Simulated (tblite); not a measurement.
**C2H6BeS (BeMe(SMe)) at GFN2-xTB**

Aim: the energy change on altering one bond length of C2H6BeS (BeMe(SMe)) at GFN2-xTB, from 2 runs. 

The calculation is run with tblite 0.8.0.

20 further runs of the same task are left out: 20 set aside as unsound or not needed.

## 1. The system as given

C2H6BeS: 10 atoms, total charge 0, spin state singlet. As SMILES, `[CH3][Be][S]C`. The shape comes from GFN2-xTB, which is rough for such elements, and wasn't checked as a minimum.

Bond lengths: Be1–C2 1.725 Å, Be1–S6 1.905 Å, S6–C7 1.830 Å, C2–H3 1.088 Å, C2–H4 1.089 Å, C2–H5 1.090 Å, C7–H8 1.085 Å, C7–H9 1.086 Å, C7–H10 1.085 Å. Some angles: C2–Be1–S6 173.3°, Be1–S6–C7 110.9°, Be1–C2–H3 115.1°, Be1–C2–H4 114.3°, Be1–C2–H5 112.5°, S6–C7–H8 109.8°, S6–C7–H9 106.1°, S6–C7–H10 110.0°, H3–C2–H4 104.7°, H3–C2–H5 104.6°.

## 2. Energy and forces at GFN2-xTB

The input, script.py:

```python
import json
import numpy as np
from tblite.interface import Calculator

symbols = ["Be", "C", "H", "H", "H", "S", "C", "H", "H", "H"]
numbers = np.array([4, 6, 1, 1, 1, 16, 6, 1, 1, 1])
positions = np.array([  # bohr
    [0.386355, -1.231100, 0.823486],
    [0.658116, -1.560838, 4.054540],
    [-1.121741, -1.557852, 5.084157],
    [1.788626, -0.102140, 4.963366],
    [1.566677, -3.328866, 4.591127],
    [0.255793, -1.251849, -2.773948],
    [-0.743173, 1.829123, -3.988513],
    [-2.643254, 2.249360, -3.341754],
    [-0.714732, 1.672256, -6.034803],
    [0.567371, 3.281887, -3.377678],
])

xtb = Calculator("GFN2-xTB", numbers, positions, charge=0, uhf=0)
xtb.set("verbosity", 0)
xtb.set("accuracy", 0.1)
xtb.add("spin-polarization", 1.0)
res = xtb.singlepoint()

print(f"E(total): {res.get('energy'):.8f} Eh")
eps = np.atleast_2d(res.get("orbital-energies")) * 27.211386
occ = np.atleast_2d(res.get("orbital-occupations"))
filled = occ.sum(axis=0) if eps.shape[0] == 1 else occ[0]
homo = np.nonzero(filled > 0.5)[0].max()
print("  MO   occupation   energy/eV")
for i in range(max(0, homo - 4), min(eps.shape[1], homo + 5)):
    print(f"{i + 1:4d} {filled[i]:10.4f} {eps[0, i]:12.4f}")
mu = res.get("dipole") * 2.541746
print(f"Dipole moment: {np.linalg.norm(mu):.4f} D, components " + " ".join(f"{c:.4f}" for c in mu))
q = res.get("charges")
g = res.get("gradient")
print("atom     charge      dE/dx        dE/dy        dE/dz   (Eh/bohr)")
for i, s in enumerate(symbols):
    print(f"{s:<2}{i + 1:<3} {q[i]:9.4f} {g[i, 0]:12.7f} {g[i, 1]:12.7f} {g[i, 2]:12.7f}")
print(f"gradient norm {np.linalg.norm(g):.6f} Eh/bohr")
out = {k: np.asarray(res.get(k)).tolist() for k in ("energy", "gradient", "charges", "dipole", "orbital-energies", "orbital-occupations")}
out.update(symbols=symbols, positions=(positions * 0.529177210903).tolist())
json.dump(out, open("results.json", "w"))
```

On the command line:

```
$ python script.py
```

Standard output:

```text
E(total): -11.24698361 Eh
  MO   occupation   energy/eV
   7     1.0000     -12.5903
   8     1.0000     -12.5542
   9     1.0000     -11.2649
  10     1.0000     -10.3225
  11     1.0000     -10.0532
  12     0.0000      -6.2633
  13     0.0000      -5.3211
  14     0.0000      -3.7795
  15     0.0000      -2.2018
Dipole moment: 2.2587 D, components -0.5312 1.8742 1.1432
atom     charge      dE/dx        dE/dy        dE/dz   (Eh/bohr)
Be1      0.5367   -0.0000398    0.0000230    0.0000477
C 2     -0.2876   -0.0001436    0.0000348   -0.0001034
H 3      0.0377    0.0000520    0.0000082    0.0000919
H 4      0.0371    0.0000084    0.0000151   -0.0000272
H 5      0.0395    0.0000630   -0.0000632    0.0000003
S 6     -0.4828    0.0000955   -0.0001924    0.0000259
C 7     -0.0192    0.0001547    0.0000806    0.0000758
H 8      0.0405   -0.0002451    0.0000684    0.0001092
H 9      0.0582    0.0000602   -0.0000008   -0.0001847
H 10     0.0398   -0.0000055    0.0000262   -0.0000356
gradient norm 0.000506 Eh/bohr
```

It took 0.16 s on 1 thread of Intel Xeon at 2.70GHz, shared host.

## 3. The distorted shape at the same level

The input, job.py:

```python
import json
import numpy as np
from ase import Atoms
from ase.units import Bohr
from tblite.ase import TBLite
from ase.units import Hartree
from ase.units import Debye

molecule = Atoms(["Be", "C", "H", "H", "H", "S", "C", "H", "H", "H"], positions=Bohr * np.array([
    [0.168951, -0.967317, -1.761289],
    [0.658116, -1.560838, 4.054540],
    [-1.121741, -1.557852, 5.084157],
    [1.788626, -0.102140, 4.963366],
    [1.566677, -3.328866, 4.591127],
    [0.038390, -0.988066, -5.358723],
    [-0.960576, 2.092906, -6.573288],
    [-2.860658, 2.513143, -5.926529],
    [-0.932136, 1.936040, -8.619578],
    [0.349968, 3.545670, -5.962453],
]))
start = molecule.get_positions()

molecule.calc = TBLite(
    method="GFN2-xTB",
    charge=0,
    multiplicity=1,
    accuracy=0.1,
    spin_polarization=1.0,
    verbosity=0,
)
print(f"Energy: {molecule.get_potential_energy() / Hartree:.6f} Eh")
print(f"Dipole: {np.linalg.norm(molecule.get_dipole_moment()) / Debye:.4f} D")
for a, q in zip(molecule, molecule.get_charges()):
    print(f"{a.symbol}{a.index + 1} {q:+.4f}")
print("Forces (eV/angstrom):")
for a, F in zip(molecule, molecule.get_forces()):
    print(f"{a.symbol:<2} {F[0]:11.6f} {F[1]:11.6f} {F[2]:11.6f}")
json.dump(dict(energy=molecule.get_potential_energy(), forces=molecule.get_forces().tolist(), dipole=molecule.get_dipole_moment().tolist(), charges=molecule.get_charges().tolist(),
               symbols=molecule.get_chemical_symbols(), start=start.tolist(), final=molecule.positions.tolist()), open("results.json", "w"))
```

On the command line:

```
$ python job.py
```

Standard output:

```text
Energy: -11.144284 Eh
Dipole: 2.3593 D
Be1 +0.4754
C2 -0.1822
H3 +0.0188
H4 +0.0181
H5 +0.0177
S6 -0.4629
C7 -0.0154
H8 +0.0382
H9 +0.0547
H10 +0.0376
Forces (eV/angstrom):
Be    0.156526   -0.214655    1.744718
C     0.108411   -0.115969    0.348029
H    -0.278086    0.102495   -0.730155
H     0.027325    0.252439   -0.737100
H    -0.009153   -0.053390   -0.756095
S    -0.029619    0.111153    0.122879
C     0.017150   -0.086233    0.007553
H    -0.002765    0.000550   -0.001510
H    -0.000872   -0.007013   -0.004030
H     0.011084    0.010624    0.005711
```

It took 0.24 s on 1 thread of Intel Xeon at 2.70GHz, shared host.

## 4. Outcome

Level: GFN2-xTB.

| quantity | value |
| --- | --- |
| first shape: total energy | -11.24698 Eh |
| first shape: dipole moment | 2.26 D |
| first shape: HOMO energy | -10.05 eV |
| first shape: LUMO energy | -6.26 eV |
| first shape: HOMO–LUMO gap | 3.79 eV |
| first shape: largest force on an atom | 0.014 eV/Å |
| distorted shape: total energy | -11.14428 Eh |
| distorted shape: dipole moment | 2.36 D |
| distorted shape: largest force on an atom | 1.765 eV/Å |
| energy change with the Be1–C2 bond stretched from 1.725 to 3.104 Å | 2.795 eV |

**Reading.** With the Be1–C2 bond stretched from 1.725 to 3.104 Å the energy rises by 2.79 eV (64 kcal/mol). Mulliken charges (first shape) run from -0.48 on S6 to +0.54 on Be1.
